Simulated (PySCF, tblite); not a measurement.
# C5H9BrOSi2: geometry, infrared bands and NMR shifts

Wanted: the infrared bands and NMR shifts of C5H9BrOSi2 (`CC1=C[SiH2]OC=C[Si@H]1Br`), by calculation.

Programs: tblite 0.8.0 and PySCF 2.14.0, with density-fitted response routines of our own. Each step states its level of theory. These are calculated values for one molecule in the gas phase, unless marked as measured. Atoms count from 0, in the outputs and in this text.

## 1. The starting structure

18 atoms, charge 0, multiplicity 1; geometry from: force field or distance geometry start.

Bonds of the start (Å): C0–C1 1.48, C1–C2 1.32, C2–Si3 1.82, Si3–O4 1.71, O4–C5 1.37, C5–C6 1.32, C6–Si7 1.80, Si7–Br8 2.26, Si7–C1 1.82, C0–H9 1.12, C0–H10 1.10, C0–H11 1.09, C2–H12 1.08, Si3–H13 1.48, Si3–H14 1.48, C5–H15 1.08, C6–H16 1.10, Si7–H17 1.46.

## 2. Optimising the geometry with GFN2-xTB

What the job is given:

```
{"job": {"kind": "relax", "xc": "GFN2-xTB", "basis": "xTB"}, "charge": 0, "multiplicity": 1}
C     -2.506900     0.145700    -0.176200
C     -1.047000    -0.073500    -0.023600
C     -0.647700    -1.280700    -0.373200
Si     1.050000    -1.939000    -0.342500
O      2.251700    -0.765700    -0.652500
C      2.531400     0.481200    -0.150800
C      1.669100     1.334600     0.360000
Si    -0.113000     1.341800     0.644700
Br    -0.983200     3.226300    -0.237400
H     -2.970500    -0.096800     0.818500
H     -2.663300     1.212600    -0.387100
H     -2.980500    -0.522700    -0.901600
H     -1.420100    -1.951400    -0.731000
H      1.348700    -2.605700     0.944300
H      1.102000    -2.929800    -1.435500
H      3.563900     0.791100    -0.156600
H      2.166900     2.259300     0.702900
H     -0.360600     1.379000     2.086100
```

Command:

```sh
$ OMP_NUM_THREADS=1 python probes_run.py task.json out
```

The driver reads the jobs from task.json and runs them one after another.

Standard output:

```text
step      E/eV     max force
  0    -732.66293    2.051
  1    -732.86681    0.944
  2    -732.95091    0.835
  3    -733.01027    0.662
  4    -733.08134    0.905
  5    -733.14719    0.691
  6    -733.17658    0.362
  7    -733.19893    0.350
  8    -733.21749    0.328
  9    -733.23069    0.307
 10    -733.23933    0.239
 11    -733.24614    0.194
 12    -733.25222    0.217
 13    -733.25712    0.169
 14    -733.26075    0.131
 15    -733.26333    0.107
 16    -733.26508    0.079
 17    -733.26624    0.091
 18    -733.26725    0.088
 19    -733.26842    0.088
 20    -733.26965    0.105
 21    -733.27067    0.083
 22    -733.27147    0.070
 23    -733.27220    0.070
 24    -733.27294    0.073
 25    -733.27360    0.063
 26    -733.27412    0.052
 27    -733.27458    0.056
 28    -733.27512    0.068
 29    -733.27580    0.099
 30    -733.27658    0.091
 31    -733.27736    0.068
 32    -733.27815    0.074
 33    -733.27904    0.098
 34    -733.28015    0.140
 35    -733.28152    0.139
 36    -733.28302    0.105
 37    -733.28447    0.103
 38    -733.28592    0.104
 39    -733.28741    0.120
 40    -733.28876    0.093
 41    -733.28989    0.102
 42    -733.29098    0.081
 43    -733.29193    0.086
 44    -733.29242    0.112
 45    -733.29319    0.061
 46    -733.29369    0.042
 47    -733.29459    0.091
 48    -733.29529    0.114
 49    -733.29641    0.105
 50    -733.29727    0.067
 51    -733.29802    0.046
 52    -733.29854    0.049
 53    -733.29895    0.045
 54    -733.29935    0.053
 55    -733.29984    0.064
 56    -733.30051    0.088
 57    -733.30151    0.097
 58    -733.30315    0.097
 59    -733.30439    0.078
 60    -733.30528    0.084
 61    -733.30591    0.084
 62    -733.30657    0.073
 63    -733.30760    0.083
 64    -733.30860    0.078
 65    -733.30948    0.059
 66    -733.31027    0.056
 67    -733.31096    0.053
 68    -733.31159    0.047
 69    -733.31205    0.036
 70    -733.31236    0.060
 71    -733.31264    0.053
 72    -733.31297    0.048
 73    -733.31345    0.033
 74    -733.31370    0.031
 75    -733.31407    0.042
 76    -733.31439    0.044
 77    -733.31470    0.044
 78    -733.31496    0.042
 79    -733.31519    0.038
 80    -733.31544    0.042
 81    -733.31569    0.035
 82    -733.31588    0.033
 83    -733.31604    0.033
 84    -733.31622    0.039
 85    -733.31642    0.044
 86    -733.31662    0.032
 87    -733.31681    0.034
 88    -733.31707    0.043
 89    -733.31751    0.071
 90    -733.31814    0.091
 91    -733.31880    0.075
 92    -733.31934    0.067
 93    -733.31984    0.061
 94    -733.32051    0.071
 95    -733.32162    0.120
 96    -733.32312    0.135
 97    -733.32477    0.101
 98    -733.32655    0.091
 99    -733.32864    0.107
100    -733.33093    0.132
101    -733.33178    0.124
102    -733.33285    0.143
103    -733.33439    0.074
104    -733.33523    0.059
105    -733.33630    0.088
106    -733.33738    0.099
107    -733.33842    0.064
108    -733.33998    0.052
109    -733.34063    0.060
110    -733.34155    0.070
111    -733.34213    0.058
112    -733.34259    0.048
113    -733.34294    0.058
114    -733.34327    0.042
115    -733.34356    0.036
116    -733.34372    0.024
117    -733.34383    0.021
118    -733.34395    0.019
119    -733.34402    0.019
120    -733.34408    0.017
121    -733.34412    0.014
122    -733.34417    0.017
123    -733.34423    0.020
124    -733.34429    0.020
125    -733.34435    0.016
126    -733.34440    0.015
127    -733.34445    0.015
128    -733.34449    0.015
129    -733.34451    0.011
130    -733.34452    0.008
```

Hardware: 1 thread of Arm Neoverse V1, shared host.

Along the way: (not every step is listed)

| step | energy from step 0 (eV) | largest force (eV/Å) |
| --- | --- | --- |
| 0 | 0.0000 | 2.0512 |
| 1 | -0.2039 | 0.9437 |
| 2 | -0.2880 | 0.8355 |
| 3 | -0.3473 | 0.6618 |
| 4 | -0.4184 | 0.9054 |
| 5 | -0.4843 | 0.6909 |
| 6 | -0.5136 | 0.3621 |
| 7 | -0.5360 | 0.3500 |
| 8 | -0.5546 | 0.3278 |
| 19 | -0.6055 | 0.0884 |
| 30 | -0.6137 | 0.0908 |
| 41 | -0.6270 | 0.1017 |
| 52 | -0.6356 | 0.0491 |
| 63 | -0.6447 | 0.0830 |
| 74 | -0.6508 | 0.0307 |
| 85 | -0.6535 | 0.0441 |
| 96 | -0.6602 | 0.1352 |
| 107 | -0.6755 | 0.0636 |
| 118 | -0.6810 | 0.0188 |
| 125 | -0.6814 | 0.0163 |
| 126 | -0.6815 | 0.0153 |
| 127 | -0.6815 | 0.0150 |
| 128 | -0.6816 | 0.0149 |
| 129 | -0.6816 | 0.0112 |
| 130 | -0.6816 | 0.0078 |

Close pairs (by a distance rule), those that changed most:

| bond | before (Å) | after (Å) | change (Å) |
| --- | --- | --- | --- |
| Si3–O4 | 1.708 | 1.636 | -0.072 |
| C1–Si7 | 1.823 | 1.889 | +0.066 |
| C6–Si7 | 1.805 | 1.866 | +0.061 |
| C2–Si3 | 1.821 | 1.878 | +0.057 |
| O4–C5 | 1.373 | 1.330 | -0.043 |
| C0–H9 | 1.124 | 1.090 | -0.034 |
| C6–H16 | 1.105 | 1.080 | -0.024 |
| Si3–H14 | 1.476 | 1.455 | -0.021 |

The next job starts from the end point, and lists it.

## 3. Vibrational analysis with GFN2-xTB

What the job is given:

```
{"job": {"kind": "ir", "xc": "GFN2-xTB", "basis": "xTB"}, "charge": 0, "multiplicity": 1}
C     -2.539423     0.310778    -0.396617
C     -1.146102    -0.123653    -0.062841
C     -0.662831    -1.314829    -0.428297
Si     1.080842    -1.912320    -0.068051
O      2.227552    -0.824310    -0.490941
C      2.428643     0.485867    -0.379415
C      1.617675     1.392564     0.159818
Si    -0.040825     1.036670     0.937434
Br    -1.059571     3.029401     1.029985
H     -3.090814     0.548477     0.513434
H     -2.521683     1.215109    -1.005648
H     -3.073959    -0.467277    -0.938929
H     -1.319241    -1.982128    -0.978867
H      1.233203    -2.199577     1.363235
H      1.470915    -3.005291    -0.945448
H      3.384507     0.777074    -0.810009
H      1.963967     2.415930     0.147320
H      0.038385     0.623831     2.342181
```

Standard output:

```text
mode    cm-1     km/mol
  1      41.6      3.35
  2      93.7      3.16
  3     109.0      7.77
  4     137.7      0.64
  5     148.0      2.81
  6     158.0      2.54
  7     184.8      2.12
  8     248.0      5.81
  9     303.3      1.54
 10     345.2      1.32
 11     363.9     16.76
 12     422.8     30.82
 13     443.3     80.70
 14     506.1     74.61
 15     598.2     59.33
 16     611.5      4.66
 17     626.3     57.55
 18     648.8     88.62
 19     686.8    383.84
 20     689.3     32.97
 21     730.1    132.75
 22     744.3     69.27
 23     767.3    213.64
 24     798.7    147.52
 25     829.1    139.64
 26     832.8     46.96
 27     902.1      1.85
 28    1017.5      1.16
 29    1026.9     16.35
 30    1121.0    119.53
 31    1131.8     54.36
 32    1279.5    113.59
 33    1290.6      4.53
 34    1338.5     12.37
 35    1402.2      5.89
 36    1475.4     13.92
 37    1477.9     18.08
 38    1633.4     28.92
 39    1645.9    299.97
 40    2211.6     71.67
 41    2229.6    456.83
 42    2339.9    332.06
 43    2982.8     46.01
 44    2992.9     13.59
 45    3001.3     44.38
 46    3008.9     44.23
 47    3021.3     37.96
 48    3068.8     11.57
```

Hardware: 1 thread of Arm Neoverse V1, shared host.

Which atoms move in the most intense modes:

| cm⁻¹ | km/mol | atoms |
| --- | --- | --- |
| 687 | 383.8 | H17 65 %, Si7 12 % |
| 730 | 132.8 | H13 21 %, H14 20 %, Si3 10 % |
| 767 | 213.6 | H13 44 %, H14 40 % |
| 799 | 147.5 | C6 35 %, Si7 19 % |
| 829 | 139.6 | H12 61 %, C2 16 % |
| 1646 | 300.0 | C5 40 %, C6 33 %, C1 12 %, C2 11 % |
| 2230 | 456.8 | H17 78 %, H13 19 % |
| 2340 | 332.1 | H14 96 % |

## 4. NMR shieldings: PBE0/pcSseg-1

Settings changed since step 3:

```diff
@@ -1,2 +1,2 @@
-{"job": {"kind": "ir", "xc": "GFN2-xTB", "basis": "xTB"}, "charge": 0, "multiplicity": 1}
+{"job": {"kind": "nmr", "xc": "PBE0", "basis": "pcSseg-1"}, "charge": 0, "multiplicity": 1}
 C     -2.539423     0.310778    -0.396617
```

With the program's defaults for keys left out, this is: GIAO PBE0/pcSseg-1 NMR shielding, non-relativistic, gas phase.

Standard output:

```text
coarse grid: 73488 points
cycle   1  E = -3423.0715200397  dE =  4.640e-02  |g| = 9.646e-01  |ddm| = 4.160e+00
cycle   2  E = -3423.0053794738  dE =  6.614e-02  |g| = 9.816e-01  |ddm| = 1.314e+00
cycle   3  E = -3423.1667494530  dE = -1.614e-01  |g| = 2.659e-01  |ddm| = 9.740e-01
cycle   4  E = -3423.1770748120  dE = -1.033e-02  |g| = 8.774e-02  |ddm| = 2.351e-01
cycle   5  E = -3423.1787264023  dE = -1.652e-03  |g| = 2.617e-02  |ddm| = 9.065e-02
cycle   6  E = -3423.1788830371  dE = -1.566e-04  |g| = 6.893e-03  |ddm| = 2.659e-02
cycle   7  E = -3423.1788948426  dE = -1.181e-05  |g| = 1.643e-03  |ddm| = 7.954e-03
cycle   8  E = -3423.1788952927  dE = -4.501e-07  |g| = 8.626e-04  |ddm| = 2.148e-03
final grid: 152528 points
cycle   9  E = -3423.1788762439  dE =  3.970e-07  |g| = 1.594e-03  |ddm| = 3.004e-03
cycle  10  E = -3423.1788745543  dE =  1.690e-06  |g| = 3.001e-03  |ddm| = 3.971e-03
cycle  11  E = -3423.1788769027  dE = -2.348e-06  |g| = 1.206e-04  |ddm| = 2.616e-03
cycle  12  E = -3423.1788769064  dE = -3.717e-09  |g| = 2.113e-05  |ddm| = 1.382e-04
cycle  13  E = -3423.1788769065  dE = -9.277e-11  |g| = 7.831e-06  |ddm| = 2.430e-05
converged SCF energy = -3423.1788769065

GIAO shielding tensors (ppm)
atom      isotropic    diamagn.    paramagn.     s11        s22        s33       span
  0 C      152.666     245.700     -93.034    134.774    146.353    176.871     42.097
  1 C       12.488     265.246    -252.758   -105.251    -15.414    158.129    263.380
  2 C       44.922     261.478    -216.556    -58.673     46.735    146.705    205.378
  3 Si     381.515     880.773    -499.258    338.430    375.814    430.303     91.873
  4 O      207.600     396.210    -188.609    116.722    190.467    315.612    198.891
  5 C       23.495     245.858    -222.363    -95.129     60.799    104.816    199.945
  6 C       85.019     264.782    -179.762     -9.647    124.199    140.505    150.151
  7 Si     357.113     880.954    -523.842    293.093    371.529    406.716    113.622
  8 Br    2710.350    3126.428    -416.078   2565.491   2714.083   2851.477    285.986
  9 H       29.213      28.414       0.799     24.583     29.729     33.327      8.744
 10 H       28.877      29.310      -0.433     23.794     30.522     32.316      8.522
 11 H       29.779      29.654       0.125     26.023     28.336     34.979      8.956
 12 H       24.932      33.258      -8.326     23.049     24.091     27.656      4.606
 13 H       26.003      29.540      -3.537     23.556     24.235     30.217      6.661
 14 H       26.624      28.948      -2.324     22.565     25.035     32.272      9.707
 15 H       24.822      27.336      -2.513     20.824     24.864     28.779      7.954
 16 H       27.044      30.635      -3.591     23.810     26.497     30.824      7.014
 17 H       25.394      29.164      -3.769     20.917     25.009     30.257      9.340
```

Run time: 66 s. Hardware: 1 thread of Arm Neoverse V1, shared host; peak memory 1.1 GiB.

Shifts follow as δ = σ(reference) − σ, with reference shieldings (ppm) from runs at the same level and on the same kind of geometry: ¹H TMS 31.72, ¹³C TMS 186.9, ²⁹Si TMS 349.2, ¹⁷O H2O 336.1, ⁷⁹Br HBr 2622. The references are single molecules in the gas phase, so shifts against H2O, NH3, PH3, H3PO4 or CFCl3 are not on the usual liquid scales and can be off by tens of ppm. Atoms listed in one row are averaged.

| atoms | environment | σ (ppm) | δ (ppm) | δ scaled to CDCl3 |
| --- | --- | --- | --- | --- |
| C1 | fully substituted alkene carbon | 12.5 | 174.4 | 168.3 |
| C5 | alkene carbon bearing oxygen | 23.5 | 163.4 | 157.6 |
| C2 | alkene CH | 44.9 | 142.0 | 136.7 |
| C6 | β carbon of an enol-ether or enamine type C=C | 85.0 | 101.9 | 97.5 |
| C0 | allylic methyl carbon | 152.7 | 34.3 | 31.5 |
| H15 | hydrogen on an alkene carbon bearing oxygen | 24.82 | 6.89 | 6.61 |
| H12 | hydrogen on an alkene CH | 24.93 | 6.79 | 6.50 |
| H17 | hydrogen on a silicon bonded to 2 C, Br, in a 7-membered ring | 25.39 | 6.32 | – |
| H13 | hydrogen on a silicon bonded to C, O, in a 7-membered ring | 26.00 | 5.71 | – |
| H14 | hydrogen on a silicon bonded to C, O, in a 7-membered ring | 26.62 | 5.09 | – |
| H16 | hydrogen on a β carbon of an enol-ether or enamine type C=C | 27.04 | 4.67 | 4.51 |
| H9, H10, H11 | hydrogen on an allylic methyl carbon | 29.29 | 2.43 | 2.39 |
| Si7 | silicon bonded to 2 C, Br, H, in a 7-membered ring | 357.1 | -8.0 | – |
| Si3 | silicon bonded to C, O, 2 H, in a 7-membered ring | 381.5 | -32.4 | – |
| O4 | oxygen bonded to C, Si, in a 7-membered ring | 207.6 | 128.5 | – |
| Br8 | bromine bonded to Si | 2710 | -88 | – |

The scaled column applies a straight-line fit of computed shieldings to shifts measured in CDCl3, with any fitted terms for Cl, Br or S neighbours (root-mean-square error 0.16 ppm for H, 1.9 ppm for C).

Charges from the same density, by scheme (e):

| atoms | Mulliken | IAO | Hirshfeld | ESP fit |
| --- | --- | --- | --- | --- |
| C0 | -0.16 | -0.42 | -0.12 | -0.55 |
| C1 | -0.54 | -0.21 | -0.07 | 0.20 |
| C2 | -0.37 | -0.46 | -0.15 | -0.40 |
| Si3 | 0.87 | 0.98 | 0.40 | 0.59 |
| O4 | -0.59 | -0.57 | -0.19 | -0.32 |
| C5 | 0.25 | 0.11 | 0.05 | 0.10 |
| C6 | -0.54 | -0.55 | -0.20 | -0.34 |
| Si7 | 0.96 | 0.84 | 0.33 | 0.17 |
| Br8 | -0.40 | -0.28 | -0.11 | -0.16 |

Mayer bond orders: C0–C1 1.06, C1–C2 1.90, C2–Si3 0.89, Si3–O4 0.88, O4–C5 1.02, C5–C6 1.83, C6–Si7 0.90, Si7–Br8 0.88, Si7–C1 0.82.

Ring of atoms C1, C2, Si3, O4, C5, C6, Si7: NICS(0) 0.3, NICS(1) -0.5, NICS(1)zz 5.0 ppm (means of both faces).

## 5. Summary of results

| quantity | value |
| --- | --- |
| strongest single infrared mode (GFN2-xTB) | 2230 cm⁻¹, 457 km/mol |
| zero-point energy (GFN2-xTB) | 76.7 kcal/mol |
| ¹³C shifts against TMS (PBE0/pcSseg-1) | 174.4, 163.4, 142.0, 101.9, 34.3 ppm |
| ¹H shifts against TMS (PBE0/pcSseg-1, means over atoms taken as alike) | 6.89, 6.79, 6.32, 5.71, 5.09, 4.67, 2.43 ppm |
| ²⁹Si shifts against TMS (PBE0/pcSseg-1) | -8.0, -32.4 ppm |
| ¹⁷O shifts against H2O (PBE0/pcSseg-1) | 128.5 ppm |
| ⁷⁹Br shifts against HBr (PBE0/pcSseg-1) | -88 ppm |

In words: Over 130 steps the energy fell by 0.682 eV; of the close pairs, Si3–O4 changed most, 1.708 to 1.636 Å. No mode is imaginary among the 48: a minimum at this level. The strongest single mode, at 2230 cm⁻¹, moves mainly H17. GFN2-xTB is a fitted tight-binding method: band positions and strengths are rough. Its intensities can rank the bands wrongly. At PBE0/pcSseg-1: Shielding is most anisotropic at Br8 (span 286 ppm, paramagnetic term -416 ppm). Spin-orbit coupling is left out, which matters for shieldings and couplings at and beside the heavy atoms.
